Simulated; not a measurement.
# SnPb3Se4: what a guessed cell relaxes into

Where does this trial cell of SnPb3Se4 go when cell and atoms are let free, and does the end survive a random kick?

Method: DFT PBE, scalar-relativistic, plane waves, PAW.

1 further run of the same task is left out (it didn't finish). Runs told in other sessions of the task aren't counted.

## (1) The starting structure

Symmetry: I4/mmm, No. 139, tetragonal system. The conventional cell has a = 6.182 Å, b = 6.182 Å, c = 12.363 Å, α = 90.00°, β = 90.00°, γ = 90.00°. Around Sn (site symmetry 4/mmm) lie 6 Se at 3.04 to 3.09 Å. Pb (site symmetry -4m2) has 6 Se at 3.09 Å in its first shell of neighbours. Pb (site symmetry 4/mmm) has 6 Se at 3.09 to 3.14 Å in its first shell of neighbours. Se (site symmetry mmm) has 4 Pb at 3.09 Å and 2 Sn at 3.09 Å in its first shell of neighbours. Se (site symmetry 4mm) has 1 Sn at 3.04 Å and 5 Pb at 3.09 to 3.14 Å in its first shell of neighbours.

Structure file:

```
CELL_PARAMETERS angstrom
-3.09089 3.09089 6.18129
3.09089 -3.09089 6.18129
3.09089 3.09089 -6.18129
ATOMIC_POSITIONS crystal
Sn 0.00000 0.00000 0.00000
Pb 0.75000 0.25000 0.50000
Pb 0.25000 0.75000 0.50000
Pb 0.50000 0.50000 0.00000
Se 0.50000 0.00000 0.50000
Se 0.00000 0.50000 0.50000
Se 0.24610 0.24610 0.00000
Se 0.75390 0.75390 0.00000
```

The start is the relaxed end of an invented cell (made as: elements ordered on the sites of the PbSe type, Pb/Sn on Pb (I4/mmm, No. 139)), taken up again for a closer look.

## (2) A first look at the guess

Input file input.yaml:

```yaml
crystal:
  lattice:
    - [-3.0908918, 3.0908918, 6.1812887]
    - [3.0908918, -3.0908918, 6.1812887]
    - [3.0908918, 3.0908918, -6.1812887]
  atoms:
    - { symbol: Sn, position: [0.0, 0.0, 0.0] }
    - { symbol: Pb, position: [0.75, 0.25, 0.5] }
    - { symbol: Pb, position: [0.25, 0.75, 0.5] }
    - { symbol: Pb, position: [0.5, 0.5, 0.0] }
    - { symbol: Se, position: [0.5, 0.0, 0.5] }
    - { symbol: Se, position: [0.0, 0.5, 0.5] }
    - { symbol: Se, position: [0.246101, 0.246101, 0.0] }
    - { symbol: Se, position: [0.753899, 0.753899, 0.0] }
basis:
  ecutwfc: 420
kpoints:
  mp_grid: { grid: [4, 4, 4] }
hamiltonian:
  xc: pbe
scf:
  occupations: { method: gaussian, width: 0.1 }
  lower_state_search: "off"
output:
  forces: true
  stress: true
  eigenvalues: true
```

Started as:

```sh
dft run input.yaml --threads 4 --pin off --max-ram 8192MiB --backend cpu --events-out ev --progress --plain --runs-dir out
```

Standard output, shortened:

```text
[...]
SCF converged after 7 iterations
Free energy (F): -63623.952673 eV
[...]
E sigma→0 (E₀):  -63623.950324 eV
Entropy (-TS):   -0.004697 eV (-0.587 meV/atom)
Fermi energy:    8.670998 eV
[...]
--- Forces (eV/Å), atoms counted from 1 ---
  atom   1  Sn     0.00000000     0.00000000    -0.00000000
  atom   2  Pb    -0.00000000     0.00000000     0.00000000
  atom   3  Pb     0.00000000     0.00000000     0.00000000
  atom   4  Pb     0.00000000     0.00000000     0.00000000
  atom   5  Se     0.00000000     0.00000000     0.00000000
  atom   6  Se     0.00000000     0.00000000    -0.00000000
  atom   7  Se     0.00000000     0.00000000    -0.02089683
  atom   8  Se     0.00000000     0.00000000     0.02089683
[...]
--- Stress (GPa, compression-positive) ---
        0.135686      -0.000000       0.000000
       -0.000000       0.135686       0.000000
        0.000000       0.000000      -0.336572
  P = ⅓ Tr σ = -0.0217 GPa (-0.217 kbar)
--- Band table (eV; the first three rows and the last of 13) ---
[...]
```

It took 3.2 s on 4 threads of Arm Neoverse V2, shared host; peak memory 0.83 GiB.

The coarse relaxation is skipped.

## (3) Full relaxation

input.yaml, as its differences from that of step 2:

```diff
@@ -17,3 +17,3 @@
 kpoints:
-  mp_grid: { grid: [4, 4, 4] }
+  mp_grid: { grid: [8, 8, 8] }
 hamiltonian:
@@ -22,3 +22,2 @@
   occupations: { method: gaussian, width: 0.1 }
-  lower_state_search: "off"
 output:
@@ -27 +26,6 @@
   eigenvalues: true
+relax:
+  adjacent_minimum: "off"
+  f_tol: 0.01
+  max_steps: 80
+  cell: { stress_tol: 0.05 }
```

Started as:

```sh
dft run input.yaml --threads 4 --pin off --max-ram 8192MiB --backend cpu --events-out ev --progress --plain --runs-dir out
```

Standard output:

```text
Warning: RAYON_NUM_THREADS=4 ignored (pool sized by the plan → 4); use --threads N
Engine: dft, aarch64-unknown-linux-gnu
Pseudopotentials: kind: paw
Pseudopotential: Sn, paw, valence charge 14, recommended cutoff 420 eV (normal), Sn.paw
Pseudopotential: Pb, paw, valence charge 14, recommended cutoff 420 eV (normal), Pb.paw
Pseudopotential: Se, paw, valence charge 16, recommended cutoff 420 eV (normal), Se.paw
Functional definition: PBE
  parameter kappa = 0.804
  parameter beta = 0.06672455060314922
  exchange = pbe_x(kappa = kappa, mu = beta*pi^2/3)
  correlation = pbe_c(beta = beta)
Crystal: 8 atoms, lattice volume = 236.215 Å³
Basis set: ecut = 420 eV, 4589 PW (Γ), exchange–correlation on 108×108×108 points (8 copies of the dense FFT grid, shifted against one another)
Bands: 72, of which v1, the nominal top of the filled ones, is band 60 counted from 1 (59 counted from 0)
Symmetry: 16 space group operations
Space group: I4/mmm (ITA 139), of the structure as read, at distance tolerance 6.2e-5 Å
k-points: 59 of 512
Non-local potential: Sn, projectors of the file, l = 0: 2, l = 1: 2, l = 2: 2, l = 3: 2
Non-local potential: Pb, projectors of the file, l = 0: 2, l = 1: 2, l = 2: 2, l = 3: 2
Non-local potential: Se, projectors of the file, l = 0: 2, l = 1: 2, l = 2: 3, l = 3: 1
PAW form: soft (Blöchl's): semilocal exchange-correlation on the pseudo side does not see the compensation charge
PAW one-centre angular grid: Sn, 590 points (default); XC on 64 Gauss nodes
PAW one-centre angular grid: Pb, 590 points (default); XC on 64 Gauss nodes
PAW one-centre angular grid: Se, 590 points (default); XC on 64 Gauss nodes
Initial density: superposition of atomic densities (neutral atoms: chi_scale 0, normalization atom), corrected by the library's trained network
Initial wavefunctions: pseudopotential atomic-orbital guess
Functional: x = pbe(κ = 0.804, μ = 0.2195149727645171), c = pbe(β = 0.06672455060314922)
SCF iter   1: F=—  HF=-63623.999983 eV  |F-HF|=—  |Δ(HF+E_count)|=         —  Δρ=6.18e-4  dr2=1.04e-3  ethr=1.77e-3  ⟨swp⟩=8.0  Hψ=16613  notcnv=0
preconditioner: auto → Resta (q_TF=auto, 2.437 Å⁻¹)  ε∞=3.1  [insulator: Δε(μ)=0.257 eV  Ē_g=14.896 eV  σ=0.100 eV  W_gap=0.57  n_scr=60 (ndim 8)  ℏωp=21.6 eV  f_vac=0.024  D(μ)=0.12/eV (n_scr^D=0)  ε∞_Penn≈3.1]
SCF iter   2: F=—  HF=-63623.996305 eV  |F-HF|=—  |Δ(HF+E_count)|=   3.68e-3  Δρ=4.57e-4  dr2=3.81e-4  ethr=8.63e-7  ⟨swp⟩=2.2  Hψ=8451  notcnv=0
SCF iter   3: F=—  HF=-63623.996383 eV  |F-HF|=—  |Δ(HF+E_count)|=   7.81e-5  Δρ=2.21e-4  dr2=9.51e-5  ethr=3.17e-7  ⟨swp⟩=2.9  Hψ=7830  notcnv=0
SCF iter   4: F=—  HF=-63623.996429 eV  |F-HF|=—  |Δ(HF+E_count)|=   4.63e-5  Δρ=5.24e-5  dr2=7.40e-6  ethr=7.92e-8  ⟨swp⟩=2.0  Hψ=5073  notcnv=0
SCF iter   5: F=—  HF=-63623.996434 eV  |F-HF|=—  |Δ(HF+E_count)|=   4.97e-6  Δρ=2.33e-5  dr2=1.51e-6  ethr=6.17e-9  ⟨swp⟩=2.8  Hψ=7478  notcnv=0
SCF iter   6: F=—  HF=-63623.996434 eV  |F-HF|=—  |Δ(HF+E_count)|=   4.68e-8  Δρ=1.28e-5  dr2=3.56e-7  ethr=1.26e-9  ⟨swp⟩=2.0  Hψ=7459  notcnv=0
SCF iter   7: F=-63623.996434 eV  HF=-63623.996434 eV  |F-HF|=1.34e-9  |Δ(HF+E_count)|=   3.29e-8  Δρ=1.33e-6  dr2=5.13e-9  ethr=8.33e-11  ⟨swp⟩=9.5  Hψ=20591  notcnv=0
SCF 1 converged in 7 iterations: F = -63623.996434 eV  dr2 = 5.13e-9
relax step   1: F+E_penalty+E_count = -63623.99643399 eV  Δ(F+E_penalty+E_count) = +0.000e0 eV  max|allowed force component| = 2.784e-3 eV/Å  Δτ_max = 0.0000 Å  P = +0.001 GPa  Ω = 236.215 Å³  (7 SCF iters, dr2 threshold 1.00e-7 eV, accepted)
Initial density: handed on by an earlier stage of this run
Initial wavefunctions: pseudopotential atomic-orbital guess (no wavefunctions were taken with the density)
iter 1 solved again at ethr=1.59e-7 eV; its pass at ethr=3.10e-3 eV (dr2=1.90e-4 eV) is discarded
SCF iter   1: F=—  HF=-63623.996447 eV  |F-HF|=—  |Δ(HF+E_count)|=         —  Δρ=1.49e-6  dr2=6.07e-9  ethr=1.59e-7  ⟨swp⟩=3.1  Hψ=28584  notcnv=0
eigensolver tolerance schedule: the retry pair's looser diagonalisation over-reported the residual by 31376.53 of it (diagonalisation noise at an unbounded share of the residual, at the tolerance the schedule requests for it); recorded, not acted on — ethr = c·dr2/N_el stays at c = 1.0e-1
preconditioner: auto → Resta (q_TF=auto, 2.437 Å⁻¹)  ε∞=3.1  [insulator: Δε(μ)=0.252 eV  Ē_g=14.894 eV  σ=0.100 eV  W_gap=0.56  n_scr=60 (ndim 8)  ℏωp=21.6 eV  f_vac=0.026  D(μ)=0.12/eV (n_scr^D=0)  ε∞_Penn≈3.1]
SCF iter   2: F=—  HF=-63623.996434 eV  |F-HF|=—  |Δ(HF+E_count)|=   1.32e-5  Δρ=8.01e-7  dr2=1.88e-9  ethr=5.06e-12  ⟨swp⟩=3.4  Hψ=10316  notcnv=0
SCF iter   3: F=—  HF=-63623.996434 eV  |F-HF|=—  |Δ(HF+E_count)|=   1.76e-9  Δρ=4.93e-7  dr2=7.84e-10  ethr=1.56e-12  ⟨swp⟩=2.0  Hψ=4958  notcnv=0
SCF iter   4: F=-63623.996434 eV  HF=-63623.996434 eV  |F-HF|=0.00e0  |Δ(HF+E_count)|=   1.44e-9  Δρ=1.14e-7  dr2=4.26e-11  ethr=1.00e-12  ⟨swp⟩=4.8  Hψ=19236  notcnv=0
SCF 2 converged in 4 iterations: F = -63623.996434 eV  dr2 = 4.26e-11
relax step   2: F+E_penalty+E_count = -63623.99643399 eV  Δ(F+E_penalty+E_count) = -3.187e-9 eV  max|allowed force component| = 2.782e-3 eV/Å  Δτ_max = 0.0000 Å  P = +0.001 GPa  Ω = 236.215 Å³  stress off target by 2.80e-3 GPa  SCF on the basis re-selected at this cell (its energy is not comparable with the rows above)  (4 SCF iters)
basis re-selected at this cell: Δ(F+E_penalty+E_count) = -3.187e-9 eV, ΔP = -0.000 GPa vs the last step (what re-selecting the basis moved, of the pressure what is left beyond the Pulay correction that the steps carried, after the strain that the cell walked since its last selection, with what the two solves' SCF thresholds leave and, on support functions, any second-order correction that the steps lacked; it is no measure of the basis error at this ecutwfc). This SCF's stress stands 2.80e-3 GPa from its target on what of the cell is left free (relax.cell.stress_tol is 5.00e-2 GPa) and its largest allowed force component is 2.78e-3 eV/Å (relax.f_tol is 1.00e-2 eV/Å): within both
SCF converged after 4 iterations
Free energy (F): -63623.996434 eV
Harris-Foulkes:  -63623.996434 eV  (|F-HF|=0.00e0)
Internal energy: -63623.995847 eV  (E = F + TS)
E sigma→0 (E₀):  -63623.996140 eV
Entropy (-TS):   -0.000587 eV (-0.073 meV/atom)
Fermi energy:    8.675121 eV
--- Per-component energies (eV) ---
  E_band       = -1814.092492
  E_kinetic    = 1517.447324
  E_local      = -14179.273026  (includes V_loc(G=0)·N_el)
  E_nonlocal   = -1366.428846
  E_hartree    = 6783.457224
  E_xc         = -1463.112675
  E_vxc        = -886.747835  (∫ρ·V_xc dr)
  E_paw        = -42987.715893  (= ΣΔE_a)
  E_vpaw       = -466.001990  (= ΣTr[D̂ρ^β])
  E_aug_tail   = -0.002276  (compensation charges beyond the density's cutoff)
  E_ewald      = -11928.367677
  E_smearing   = -0.000587  (= −TS)
  E_closure    = -0.000000  (closes the sum)
  Σ components = -63623.996434   (vs F -63623.996434, Δ=0.00e0)
--- Forces (eV/Å), atoms counted from 1 ---
  atom   1  Sn     0.00000000     0.00000000     0.00000000
  atom   2  Pb    -0.00000000     0.00000000     0.00000000
  atom   3  Pb    -0.00000000     0.00000000     0.00000000
  atom   4  Pb     0.00000000    -0.00000000     0.00000000
  atom   5  Se    -0.00000000     0.00000000     0.00000000
  atom   6  Se     0.00000000     0.00000000     0.00000000
  atom   7  Se     0.00000000    -0.00000000     0.00278246
  atom   8  Se     0.00000000     0.00000000    -0.00278246
  max |Σ_I F_I| component: 8.67e-19 eV/Å
--- Stress (GPa, compression-positive) ---
        0.002159       0.000000       0.000000
        0.000000       0.002159       0.000000
        0.000000       0.000000      -0.002799
  P = ⅓ Tr σ = 0.0005 GPa (0.005 kbar)
--- Band table (eV; the first three rows and the last of 59) ---
  k-point 0: bands = ["-38.8006", "-38.8005", "-38.7968", "-38.7967", "-38.7957", "-38.7957", "-38.7900", "-38.7900", "-38.7879", "-38.7879", "-38.7767", "-38.7767", "-38.7731", "-38.7731", "-38.7731", "-38.7731", "-38.7700", "-38.7700", "-38.7679", "-38.7678", "-13.0304", "-13.0301", "-13.0261", "-13.0253", "-13.0253", "-8.5298", "-8.5164", "-8.5035", "-8.4646", "-8.4646", "-8.4605", "-8.4558", "-8.4484", "-8.4388", "-8.4324", "-8.4324", "-8.4300", "-8.4191", "-8.4191", "-8.4045", "-4.9425", "-3.7081", "-3.7063", "-3.6477", "0.4583", "0.7603", "1.4270", "2.6933", "3.6216", "4.3399", "4.3399", "4.3451", "4.3451", "5.3029", "5.3029", "6.6021", "6.6102", "6.6102", "7.6186", "7.7023", "10.1271", "10.2773", "12.0911", "12.8366", "12.8366", "12.8973", "13.2628", "13.2628", "13.2844", "13.2844", "13.7634", "13.7634"]
  k-point 1: bands = ["-38.8006", "-38.8005", "-38.7968", "-38.7967", "-38.7957", "-38.7957", "-38.7900", "-38.7900", "-38.7879", "-38.7879", "-38.7767", "-38.7767", "-38.7731", "-38.7731", "-38.7731", "-38.7731", "-38.7700", "-38.7700", "-38.7679", "-38.7678", "-13.0303", "-13.0298", "-13.0262", "-13.0253", "-13.0253", "-8.5246", "-8.5077", "-8.5007", "-8.4645", "-8.4637", "-8.4598", "-8.4564", "-8.4461", "-8.4404", "-8.4331", "-8.4324", "-8.4307", "-8.4210", "-8.4196", "-8.4079", "-4.8702", "-3.7523", "-3.7028", "-3.7021", "0.3165", "0.5920", "1.2208", "2.4262", "3.7197", "4.5838", "4.5877", "4.7107", "4.7392", "5.4261", "5.5378", "6.4845", "6.6989", "6.8578", "7.5978", "7.6948", "9.9960", "10.1372", "12.0495", "12.2355", "12.2504", "12.7527", "12.8674", "12.9329", "13.0833", "13.1259", "13.2780", "13.5179"]
  k-point 2: bands = ["-38.8005", "-38.8005", "-38.7967", "-38.7967", "-38.7957", "-38.7957", "-38.7900", "-38.7900", "-38.7879", "-38.7879", "-38.7767", "-38.7767", "-38.7731", "-38.7731", "-38.7731", "-38.7731", "-38.7700", "-38.7700", "-38.7679", "-38.7678", "-13.0300", "-13.0290", "-13.0262", "-13.0254", "-13.0254", "-8.5114", "-8.4937", "-8.4877", "-8.4643", "-8.4602", "-8.4598", "-8.4586", "-8.4459", "-8.4406", "-8.4379", "-8.4323", "-8.4265", "-8.4259", "-8.4211", "-8.4142", "-4.6645", "-3.8595", "-3.8311", "-3.7129", "0.0346", "0.2520", "0.7927", "1.8867", "4.0071", "5.2542", "5.2813", "5.6390", "5.6636", "5.7806", "6.1063", "6.1403", "6.9142", "7.4038", "7.5755", "7.7510", "9.6911", "9.8074", "10.7073", "11.1952", "11.6846", "11.7071", "11.7458", "12.2535", "12.3338", "12.4104", "12.5640", "13.6825"]
  k-point 58: bands = ["-38.8006", "-38.8005", "-38.7968", "-38.7967", "-38.7957", "-38.7957", "-38.7900", "-38.7900", "-38.7879", "-38.7879", "-38.7767", "-38.7767", "-38.7731", "-38.7731", "-38.7731", "-38.7731", "-38.7700", "-38.7700", "-38.7679", "-38.7678", "-13.0304", "-13.0301", "-13.0261", "-13.0253", "-13.0253", "-8.5418", "-8.5240", "-8.4796", "-8.4697", "-8.4697", "-8.4671", "-8.4569", "-8.4520", "-8.4323", "-8.4305", "-8.4243", "-8.4243", "-8.4218", "-8.4218", "-8.4045", "-4.4271", "-4.3790", "-3.7339", "-3.6752", "1.0194", "1.0336", "1.0364", "2.3812", "3.6214", "3.6214", "5.2891", "5.3052", "5.3052", "5.3080", "5.9025", "5.9025", "5.9072", "5.9072", "6.8155", "6.9314", "10.6275", "10.7439", "12.0868", "12.0868", "12.8456", "12.8661", "12.8661", "13.0390", "13.0705", "13.0705", "13.6754", "13.7861"]
--- Relaxed structure (1 steps of the walk, 1 accepted, 1 SCFs on fresh bases) ---
  F+E_penalty+E_count = -63623.99643399 eV   max|allowed force component| = 2.782e-3 eV/Å   (the final SCF, on the basis selected at the relaxed cell)
  cell:  # Å, volume = 236.2145 Å³
    - [-3.0908918, 3.0908918, 6.1812887]
    - [3.0908918, -3.0908918, 6.1812887]
    - [3.0908918, 3.0908918, -6.1812887]
  atoms:
    - { symbol: Sn, position: [0.0, 0.0, 0.0] }
    - { symbol: Pb, position: [0.7500000000000001, 0.24999999999999997, 0.5000000000000001] }
    - { symbol: Pb, position: [0.24999999999999997, 0.7500000000000001, 0.5000000000000001] }
    - { symbol: Pb, position: [0.5, 0.5, 0.0] }
    - { symbol: Se, position: [0.5, 0.0, 0.5] }
    - { symbol: Se, position: [0.0, 0.5, 0.5] }
    - { symbol: Se, position: [0.246101, 0.246101, 0.0] }
    - { symbol: Se, position: [0.753899, 0.753899, 0.0] }
```

It took 31 s on 4 threads of Arm Neoverse V2, shared host; peak memory 1.2 GiB.

Relaxation path:

```
step  energy from step 1 (eV/cell)  largest force component (eV/Å)  pressure (GPa)  volume (Å³)
   1                        0.0000                          0.0028            0.00       236.21
   2                        0.0000                          0.0028            0.00       236.21
```

Step 1 is the start. Step 2 repeats the geometry before it on a plane-wave basis chosen anew for that cell, so its energy need not be comparable with the rows above.

Lengths and angles in the start's conventional setting:

|  | before | after | change |
| --- | --- | --- | --- |
| a (Å) | 6.182 | 6.182 | 0.0 % |
| b (Å) | 6.182 | 6.182 | 0.0 % |
| c (Å) | 12.363 | 12.363 | 0.0 % |
| volume (Å³/atom) | 29.53 | 29.53 | 0.0 % |
| shortest distance (Å) | 3.042 | 3.042 | 0.0 % |
| space group (0.01 Å) | I4/mmm | I4/mmm | same |

The run keeps the 16 symmetry operations of the start, so it could not have lowered the symmetry.

## (4) Kick test: the unmoved cell on a coarse mesh

Input file input.yaml:

```yaml
crystal:
  lattice:
    - [6.1817836, 0.0, 0.0]
    - [0.0, 6.1817836, 0.0]
    - [-3.0908918, -3.0908918, 6.1812887]
  atoms:
    - { symbol: Sn, position: [0.0, 0.0, 0.0] }
    - { symbol: Pb, position: [0.25, 0.75, 0.5] }
    - { symbol: Pb, position: [0.75, 0.25, 0.5] }
    - { symbol: Pb, position: [0.5, 0.5, 0.0] }
    - { symbol: Se, position: [0.0, 0.5, 0.0] }
    - { symbol: Se, position: [0.5, 0.0, 0.0] }
    - { symbol: Se, position: [0.246101, 0.246101, 0.492202] }
    - { symbol: Se, position: [0.753899, 0.753899, 0.507798] }
basis:
  ecutwfc: 420
kpoints:
  mp_grid: { grid: [4, 4, 4] }
hamiltonian:
  xc: pbe
scf:
  occupations: { method: gaussian, width: 0.2 }
  lower_state_search: "off"
output:
  forces: true
  stress: true
  eigenvalues: true
```

Started as:

```sh
dft run input.yaml --threads 4 --pin off --max-ram 8192MiB --backend cpu --events-out ev --progress --plain --runs-dir out
```

Standard output, shortened:

```text
Warning: RAYON_NUM_THREADS=4 ignored (pool sized by the plan → 4); use --threads N
[...]
[... 5 set-up lines as earlier in the session ...]
[...]
Crystal: 8 atoms, lattice volume = 236.215 Å³
[...]
  atom   5  Se     0.00000000     0.00000000     0.00000000
  atom   6  Se    -0.00000000     0.00000000     0.00000000
  atom   7  Se     0.00000000     0.00000000    -0.02006858
  atom   8  Se     0.00000000     0.00000000     0.02006858
[...]
--- Stress (GPa, compression-positive) ---
        0.140866       0.000000       0.000000
        0.000000       0.140866       0.000000
        0.000000       0.000000      -0.330059
  P = ⅓ Tr σ = -0.0161 GPa (-0.161 kbar)
--- Band table (eV; the first three rows and the last of 13) ---
[...]
```

Run time: 3.3 s. Hardware: 4 threads of Arm Neoverse V2, shared host; peak memory 0.81 GiB.

The cell holds 8 atoms.

(Part 1 of 3 ends here.)
